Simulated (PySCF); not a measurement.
# PbS (SMILES [S][Pb]): B3LYP/def2-TZVPP (core potential)

Aim: the energy change on altering one bond length of PbS at B3LYP/def2-TZVPP (core potential), from 2 runs. The job is set up through a Python script.

Program for the calculation: PySCF 2.14.0.

1 further run of the same task is left out (set aside as unsound or not needed). Runs told in other sessions of the task aren't counted.

### Step 1. The structure to begin with

The species is PbS (2 atoms), meant as a singlet with charge 0. As SMILES, `[S][Pb]`. The bond length is the measured one.

Bond lengths: S1–Pb2 2.287 Å.

### Step 2. The energy at B3LYP/def2-TZVPP (core potential)

geometry.xyz

```xyz
2
PbS
S      0.000000     0.000000     0.000000
Pb     0.000000     0.000000     2.286863
```

run.py

```python
from pyscf import gto, dft

molecule = gto.M(
    atom='geometry.xyz',
    verbose=3,
    ecp={'Pb': 'def2-svp'},
    max_memory=1860,
    charge=0,
    basis='def2-tzvpp',
)

calc0 = dft.RKS(molecule)
calc0.xc = 'b3lyp'
calc0.conv_tol = 1e-10
calc0.grids.level = 5
calc0.kernel()
if not calc0.converged:
    calc0 = calc0.newton().run(calc0.mo_coeff, calc0.mo_occ)

e_tot = calc0.e_tot
print('E = %.10f Eh' % e_tot)
```

Command:

```console
$ OMP_NUM_THREADS=1 python run.py
```

Standard output:

```text
converged SCF energy = -591.207723202079
E = -591.2077232021 Eh
```

It took 8.7 s on 1 thread of Arm Neoverse V1, shared host; peak memory 0.43 GiB.

### Step 3. The distorted shape

start.xyz

```xyz
2

S      0.000000     0.000000    -0.343037
Pb     0.000000     0.000000     2.286863
```

calc.py

```python
from pyscf import gto, dft

mol = gto.M(
    atom='start.xyz',
    basis='def2-tzvpp',
    ecp={'Pb': 'def2-svp'},
    charge=0,
    spin=0,
    verbose=3,
    max_memory=1860,
)

mf = dft.RKS(mol, xc='b3lyp')
mf.conv_tol = 1e-10
mf.grids.level = 5
mf.kernel()
if not mf.converged:
    mf = mf.newton().run(mf.mo_coeff, mf.mo_occ)

e_final = mf.e_tot
print('E(%s) = %.9f' % ('B3LYP', e_final))
```

Command:

```console
$ OMP_NUM_THREADS=1 python calc.py
```

Standard output:

```text
converged SCF energy = -591.183007638351
E(B3LYP) = -591.183007638
```

Run time: 9.9 s. Hardware: 1 thread of Arm Neoverse V1, shared host; peak memory 0.43 GiB.

### Step 4. Results

Level: B3LYP/def2-TZVPP (core potential).

| quantity | value |
| --- | --- |
| first shape: total energy | -591.20772 Eh |
| first shape: dipole moment | 4.01 D |
| first shape: HOMO energy | -6.79 eV |
| first shape: LUMO energy | -2.64 eV |
| first shape: HOMO–LUMO gap | 4.14 eV |
| distorted shape: total energy | -591.18301 Eh |
| distorted shape: dipole moment | 5.49 D |
| distorted shape: HOMO energy | -6.17 eV |
| distorted shape: LUMO energy | -3.22 eV |
| distorted shape: HOMO–LUMO gap | 2.95 eV |
| energy change with the S1–Pb2 bond stretched from 2.287 to 2.630 Å | 0.673 eV |

With the S1–Pb2 bond stretched from 2.287 to 2.630 Å the energy rises by 0.67 eV (64.9 kJ/mol). The first shape isn't relaxed at this level, so the change isn't measured from a minimum.
